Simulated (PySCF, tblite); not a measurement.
# C₆H₁₁B: geometry, infrared bands and NMR shifts

Wanted: the infrared bands and NMR shifts of C₆H₁₁B (`C=C/C=C/B(C)C`), by calculation.

Programs: tblite 0.8.0 and PySCF 2.14.0, with density-fitted response routines of our own. Each step states its level of theory. These are calculated values for one molecule in the gas phase, unless marked as measured. Atoms are numbered from 0 throughout.

**1. Starting geometry**

18 atoms, charge 0, multiplicity 1; geometry from: force field or distance geometry start.

Bonds of the start (Å): C0–C1 1.35, C1–C2 1.47, C2–C3 1.34, C3–B4 1.57, B4–C5 1.60, B4–C6 1.57, C0–H7 1.09, C0–H8 1.08, C1–H9 1.06, C2–H10 1.09, C3–H11 1.09, C5–H12 1.12, C5–H13 1.09, C5–H14 1.11, C6–H15 1.14, C6–H16 1.11, C6–H17 1.12.

**2. Optimising the geometry with GFN2-xTB**

The job: settings as JSON, then the geometry in Å.

```
{"job": {"kind": "relax", "xc": "GFN2-xTB", "basis": "xTB"}, "charge": 0, "multiplicity": 1}
C      3.293800     0.354400     0.575700
C      2.477600    -0.158900    -0.363100
C      1.051500     0.085700    -0.130500
C      0.182000    -0.390900    -1.027000
B     -1.331400    -0.100800    -0.726700
C     -2.205400    -1.377800    -0.336000
C     -1.787200     1.388700    -0.537500
H      2.808000     0.904100     1.381900
H      4.360900     0.219900     0.499900
H      2.839500    -0.718600    -1.184500
H      0.721400     0.661200     0.736700
H      0.497900    -0.974300    -1.887500
H     -1.798600    -2.264000    -0.889800
H     -3.252100    -1.275900    -0.628600
H     -2.062600    -1.641200     0.735900
H     -2.781900     1.388600     0.019000
H     -1.991200     1.893200    -1.509100
H     -1.031000     2.012800    -0.005200
```

Run with:

```sh
$ OMP_NUM_THREADS=1 python probes_run.py task.json out
```

This one command runs all jobs of the session in turn.

What it wrote:

```text
step      E/eV     max force
  0    -533.17668    2.867
  1    -533.36166    1.702
  2    -533.44397    0.753
  3    -533.50257    0.573
  4    -533.53529    0.414
  5    -533.54972    0.319
  6    -533.57274    0.400
  7    -533.58540    0.289
  8    -533.59316    0.211
  9    -533.59852    0.213
 10    -533.60478    0.268
 11    -533.61110    0.226
 12    -533.61579    0.145
 13    -533.61869    0.131
 14    -533.62140    0.128
 15    -533.62460    0.130
 16    -533.62770    0.132
 17    -533.63043    0.111
 18    -533.63327    0.131
 19    -533.63708    0.163
 20    -533.64202    0.184
 21    -533.64691    0.180
 22    -533.65077    0.157
 23    -533.65407    0.154
 24    -533.65741    0.164
 25    -533.66036    0.135
 26    -533.66237    0.089
 27    -533.66379    0.079
 28    -533.66525    0.102
 29    -533.66700    0.113
 30    -533.66872    0.098
 31    -533.67010    0.092
 32    -533.67137    0.088
 33    -533.67310    0.153
 34    -533.67541    0.177
 35    -533.67768    0.124
 36    -533.67926    0.096
 37    -533.68035    0.079
 38    -533.68131    0.079
 39    -533.68234    0.071
 40    -533.68337    0.101
 41    -533.68434    0.103
 42    -533.68530    0.088
 43    -533.68623    0.089
 44    -533.68700    0.064
 45    -533.68756    0.067
 46    -533.68792    0.051
 47    -533.68820    0.042
 48    -533.68849    0.051
 49    -533.68886    0.066
 50    -533.68929    0.062
 51    -533.68973    0.057
 52    -533.69013    0.055
 53    -533.69053    0.050
 54    -533.69101    0.061
 55    -533.69159    0.065
 56    -533.69213    0.056
 57    -533.69257    0.060
 58    -533.69296    0.061
 59    -533.69339    0.056
 60    -533.69390    0.058
 61    -533.69443    0.043
 62    -533.69485    0.044
 63    -533.69527    0.044
 64    -533.69579    0.050
 65    -533.69642    0.064
 66    -533.69716    0.071
 67    -533.69809    0.080
 68    -533.69931    0.084
 69    -533.70079    0.078
 70    -533.70204    0.104
 71    -533.70288    0.075
 72    -533.70375    0.067
 73    -533.70458    0.066
 74    -533.70555    0.060
 75    -533.70696    0.082
 76    -533.70871    0.103
 77    -533.70935    0.154
 78    -533.70991    0.171
 79    -533.71151    0.130
 80    -533.71243    0.084
 81    -533.71325    0.055
 82    -533.71410    0.040
 83    -533.71425    0.032
 84    -533.71438    0.024
 85    -533.71449    0.025
 86    -533.71460    0.031
 87    -533.71473    0.042
 88    -533.71488    0.043
 89    -533.71517    0.045
 90    -533.71542    0.059
 91    -533.71575    0.049
 92    -533.71604    0.055
 93    -533.71631    0.052
 94    -533.71660    0.045
 95    -533.71683    0.051
 96    -533.71714    0.069
 97    -533.71735    0.039
 98    -533.71757    0.024
 99    -533.71766    0.023
100    -533.71778    0.026
101    -533.71785    0.020
102    -533.71790    0.018
103    -533.71795    0.019
104    -533.71802    0.019
105    -533.71810    0.023
106    -533.71819    0.018
107    -533.71826    0.019
108    -533.71830    0.012
109    -533.71832    0.011
110    -533.71834    0.011
111    -533.71837    0.011
112    -533.71841    0.012
113    -533.71844    0.013
114    -533.71847    0.012
115    -533.71850    0.011
116    -533.71853    0.011
117    -533.71856    0.011
118    -533.71859    0.012
119    -533.71862    0.012
120    -533.71865    0.011
121    -533.71869    0.013
122    -533.71875    0.016
123    -533.71883    0.021
124    -533.71894    0.024
125    -533.71904    0.020
126    -533.71910    0.017
127    -533.71914    0.015
128    -533.71918    0.017
129    -533.71924    0.018
130    -533.71931    0.021
131    -533.71938    0.020
132    -533.71945    0.017
133    -533.71953    0.022
134    -533.71962    0.025
135    -533.71972    0.022
136    -533.71980    0.018
137    -533.71987    0.021
138    -533.71995    0.025
139    -533.72009    0.031
140    -533.72032    0.039
141    -533.72065    0.036
142    -533.72101    0.052
143    -533.72136    0.060
144    -533.72167    0.099
145    -533.72229    0.059
146    -533.72278    0.062
147    -533.72362    0.057
148    -533.72403    0.057
149    -533.72392    0.087
150    -533.72452    0.041
151    -533.72463    0.041
152    -533.72484    0.043
153    -533.72505    0.060
154    -533.72523    0.045
155    -533.72542    0.044
156    -533.72550    0.025
157    -533.72562    0.031
158    -533.72566    0.033
159    -533.72575    0.026
160    -533.72582    0.013
161    -533.72586    0.014
162    -533.72589    0.010
163    -533.72591    0.012
164    -533.72594    0.014
165    -533.72597    0.016
166    -533.72599    0.013
167    -533.72602    0.009
```

Along the way: (not every step is listed)

```csv
step,energy from step 0 (eV),largest force (eV/Å)
0,0.0000,2.8670
1,-0.1850,1.7017
2,-0.2673,0.7534
3,-0.3259,0.5735
4,-0.3586,0.4136
5,-0.3730,0.3188
6,-0.3961,0.4004
7,-0.4087,0.2889
8,-0.4165,0.2111
23,-0.4774,0.1537
38,-0.5046,0.0792
53,-0.5138,0.0505
68,-0.5226,0.0842
83,-0.5376,0.0323
98,-0.5409,0.0239
113,-0.5418,0.0135
128,-0.5425,0.0171
143,-0.5447,0.0602
158,-0.5490,0.0331
162,-0.5492,0.0102
163,-0.5492,0.0121
164,-0.5493,0.0137
165,-0.5493,0.0155
166,-0.5493,0.0129
167,-0.5493,0.0094
```

Close pairs (by a distance rule), those that changed most:

```
  bond  before (Å)  after (Å)  change (Å)
C6–H15       1.140      1.088      -0.052
C5–H12       1.121      1.089      -0.032
C6–H17       1.116      1.087      -0.029
 C1–H9       1.058      1.083      +0.025
 C1–C2       1.466      1.442      -0.023
C6–H16       1.114      1.091      -0.022
C5–H14       1.113      1.091      -0.022
 C3–B4       1.570      1.549      -0.021
```

The next job starts from the end point, and lists it.

**3. Infrared spectrum with GFN2-xTB**

The job: settings as JSON, then the geometry in Å.

```
{"job": {"kind": "ir", "xc": "GFN2-xTB", "basis": "xTB"}, "charge": 0, "multiplicity": 1}
C      3.555314     0.618917     0.188595
C      2.543437    -0.221702    -0.014818
C      1.166311     0.196653    -0.103796
C      0.130555    -0.634035    -0.320037
B     -1.354792    -0.215675    -0.457259
C     -2.389968    -1.310350    -0.935979
C     -1.848644     1.254053    -0.159987
H      3.391992     1.679088     0.298676
H      4.576181     0.282779     0.252595
H      2.732376    -1.282775    -0.121937
H      0.993065     1.259662     0.006653
H      0.381639    -1.686114    -0.431889
H     -2.035291    -1.842780    -1.817583
H     -3.381235    -0.921459    -1.156796
H     -2.504795    -2.068145    -0.160127
H     -2.836982     1.270161     0.295150
H     -1.945864     1.788754    -1.106139
H     -1.182058     1.839286     0.468262
```

What it wrote:

```text
mode    cm-1     km/mol
  1      24.1      0.33
  2      40.2      0.74
  3      66.3      2.93
  4     119.0      0.14
  5     126.4      0.15
  6     165.4      0.13
  7     269.7      0.08
  8     283.1      0.24
  9     373.5      2.11
 10     437.1      0.51
 11     476.6      0.85
 12     601.0      0.55
 13     699.3      6.72
 14     747.3      0.68
 15     800.1      4.40
 16     864.4      4.18
 17     870.2    116.57
 18     886.1     14.77
 19     888.7     35.60
 20     949.5      5.78
 21     988.7      0.93
 22    1042.0     28.74
 23    1108.1     92.85
 24    1181.8     58.15
 25    1200.5    295.45
 26    1237.8     15.55
 27    1294.3     16.68
 28    1311.9     19.43
 29    1383.4     40.11
 30    1389.0     16.08
 31    1409.6      3.14
 32    1485.3      1.10
 33    1490.4      1.39
 34    1497.7      2.64
 35    1503.4      2.83
 36    1613.1    131.04
 37    1653.0      0.05
 38    2990.4     10.59
 39    2995.1     46.05
 40    3002.3     42.82
 41    3016.1     37.07
 42    3026.0     26.61
 43    3036.2     55.83
 44    3038.2     36.29
 45    3047.4      1.78
 46    3058.7     85.34
 47    3095.8     22.84
 48    3126.4     51.06
```

The strongest bands and the atoms that carry them (share of the mass-weighted mode):

| cm⁻¹ | km/mol | atoms |
| --- | --- | --- |
| 870 | 116.6 | B4 23 %, H14 18 %, H16 13 % |
| 1108 | 92.8 | B4 40 %, H11 13 % |
| 1182 | 58.1 | B4 25 %, C2 24 %, H9 17 %, C1 14 % |
| 1200 | 295.4 | B4 60 %, C3 10 % |
| 1613 | 131.0 | C2 49 %, C3 44 % |
| 3036 | 55.8 | H13 82 % |
| 3059 | 85.3 | H10 60 %, H9 30 % |
| 3126 | 51.1 | H8 68 %, H7 21 % |

**4. Nuclear shieldings: PBE0/pcSseg-1**

Same as in step 3 but for these lines:

```diff
@@ -1,2 +1,2 @@
-{"job": {"kind": "ir", "xc": "GFN2-xTB", "basis": "xTB"}, "charge": 0, "multiplicity": 1}
+{"job": {"kind": "nmr", "xc": "PBE0", "basis": "pcSseg-1"}, "charge": 0, "multiplicity": 1}
 C      3.555314     0.618917     0.188595
```

With the program's defaults for keys left out, this is: GIAO PBE0/pcSseg-1 NMR shielding, non-relativistic, gas phase.

What it wrote:

```text
coarse grid: 14424 points
cycle   1  E = -259.6096437962  dE =  6.092e-01  |g| = 5.176e-01  |ddm| = 3.655e+00
cycle   2  E = -259.5963593129  dE =  1.328e-02  |g| = 5.637e-01  |ddm| = 1.001e+00
cycle   3  E = -259.6814591256  dE = -8.510e-02  |g| = 1.088e-01  |ddm| = 5.858e-01
cycle   4  E = -259.6846614072  dE = -3.202e-03  |g| = 2.923e-02  |ddm| = 1.192e-01
cycle   5  E = -259.6848855335  dE = -2.241e-04  |g| = 7.341e-03  |ddm| = 2.819e-02
cycle   6  E = -259.6848996502  dE = -1.412e-05  |g| = 1.000e-03  |ddm| = 7.008e-03
cycle   7  E = -259.6848998012  dE = -1.510e-07  |g| = 7.228e-04  |ddm| = 1.583e-03
final grid: 137552 points
cycle   8  E = -259.7239215118  dE = -4.081e-05  |g| = 8.774e-03  |ddm| = 3.898e-02
cycle   9  E = -259.7239191623  dE =  2.349e-06  |g| = 9.323e-03  |ddm| = 1.532e-02
cycle  10  E = -259.7239415824  dE = -2.242e-05  |g| = 1.325e-03  |ddm| = 8.135e-03
cycle  11  E = -259.7239420268  dE = -4.444e-07  |g| = 1.731e-04  |ddm| = 1.129e-03
cycle  12  E = -259.7239420335  dE = -6.682e-09  |g| = 6.493e-05  |ddm| = 1.855e-04
cycle  13  E = -259.7239420346  dE = -1.093e-09  |g| = 1.199e-05  |ddm| = 6.407e-05
cycle  14  E = -259.7239420346  dE = -3.843e-11  |g| = 2.106e-06  |ddm| = 1.468e-05
converged SCF energy = -259.7239420346

GIAO shielding tensors (ppm)
atom      isotropic    diamagn.    paramagn.     s11        s22        s33       span
  0 C       54.261     253.290    -199.029    -56.238     58.141    160.879    217.118
  1 C       38.255     254.870    -216.615    -73.592     42.404    145.952    219.545
  2 C       26.966     256.970    -230.004    -81.929     20.355    142.472    224.401
  3 C       40.359     257.239    -216.880    -62.445     27.670    155.851    218.297
  4 B       24.998     188.036    -163.038    -39.776     -5.880    120.650    160.426
  5 C      171.559     252.494     -80.936    153.839    174.414    186.422     32.583
  6 C      176.427     254.065     -77.638    156.826    183.290    189.165     32.339
  7 H       25.806      31.468      -5.662     22.771     25.245     29.403      6.632
  8 H       25.874      27.329      -1.455     23.488     25.266     28.867      5.379
  9 H       24.872      31.461      -6.590     22.381     23.706     28.527      6.146
 10 H       24.351      36.646     -12.295     20.531     23.028     29.493      8.963
 11 H       24.986      34.924      -9.938     20.707     24.429     29.822      9.115
 12 H       30.804      30.568       0.237     26.985     29.425     36.003      9.018
 13 H       30.723      29.738       0.985     26.893     30.176     35.099      8.206
 14 H       30.917      30.405       0.512     27.172     29.226     36.353      9.181
 15 H       30.728      30.666       0.062     26.689     29.805     35.690      9.001
 16 H       31.082      30.676       0.406     27.159     29.305     36.783      9.625
 17 H       30.478      34.012      -3.534     25.834     29.914     35.685      9.851
```

Run time: 22 s. Hardware: 1 thread of Arm Neoverse V1, shared host; peak memory 0.78 GiB.

Shifts follow as δ = σ(reference) − σ, with reference shieldings (ppm) from runs at the same level and on the same kind of geometry: ¹H TMS 31.72, ¹³C TMS 186.9, ¹¹B BF3·OEt2 100.1. The references are single molecules in the gas phase. Atoms listed in one row are averaged.

| atoms | environment | σ (ppm) | δ (ppm) | δ scaled to CDCl3 |
| --- | --- | --- | --- | --- |
| C2 | alkene CH | 27.0 | 160.0 | 154.2 |
| C1 | alkene CH | 38.3 | 148.7 | 143.2 |
| C3 | alkene CH | 40.4 | 146.6 | 141.1 |
| C0 | terminal =CH2 carbon | 54.3 | 132.7 | 127.6 |
| C5, C6 | methyl carbon bonded to B | 174.0 | 12.9 | 10.7 |
| H10 | hydrogen on an alkene CH | 24.35 | 7.37 | 7.05 |
| H9 | hydrogen on an alkene CH | 24.87 | 6.85 | 6.56 |
| H11 | hydrogen on an alkene CH | 24.99 | 6.73 | 6.45 |
| H7 | hydrogen on a terminal =CH2 carbon | 25.81 | 5.91 | 5.68 |
| H8 | hydrogen on a terminal =CH2 carbon | 25.87 | 5.84 | 5.61 |
| H12, H13, H14, H15, H16, H17 | hydrogen on a methyl carbon bonded to B | 30.79 | 0.93 | 0.98 |
| B4 | boron bonded to 3 C | 25.0 | 75.1 | – |

The scaled column applies a straight-line fit of computed shieldings to shifts measured in CDCl3 (root-mean-square error 0.16 ppm for H, 1.9 ppm for C).

Charges from the same density, by scheme (e):

```csv
atoms,Mulliken,IAO,Hirshfeld,ESP fit
C0,-0.13,-0.29,-0.08,-0.47
C1,-0.17,-0.14,-0.04,-0.04
C2,-0.11,-0.08,-0.02,0.00
C3,-0.31,-0.28,-0.12,-0.59
B4,0.47,0.30,0.19,0.81
"C5, C6",-0.52,-0.57,-0.20,-0.75
```

Mayer bond orders: C0–C1 1.88, C1–C2 1.11, C2–C3 1.75, C3–B4 1.01, B4–C5 1.03, B4–C6 1.05.

**5. Outcome**

| quantity | value |
| --- | --- |
| strongest single infrared mode (GFN2-xTB) | 1200 cm⁻¹, 295 km/mol |
| zero-point energy (GFN2-xTB) | 94.2 kcal/mol |
| ¹³C shifts against TMS (PBE0/pcSseg-1, means over atoms taken as alike) | 160.0, 148.7, 146.6, 132.7, 12.9 ppm |
| ¹H shifts against TMS (PBE0/pcSseg-1, means over atoms taken as alike) | 7.37, 6.85, 6.73, 5.91, 5.84, 0.93 ppm |
| ¹¹B shifts against BF3·OEt2 (PBE0/pcSseg-1) | 75.1 ppm |

In words: The optimisation took 167 steps and gained 0.549 eV; among the close pairs (by a distance rule), C6–H15 changed most, from 1.140 to 1.088 Å. All 48 modes are real, so the xTB geometry is a minimum. The strongest single mode, at 1200 cm⁻¹, moves mainly B4. GFN2-xTB is a fitted tight-binding method: band positions and strengths are rough. Its intensities can rank the bands wrongly.
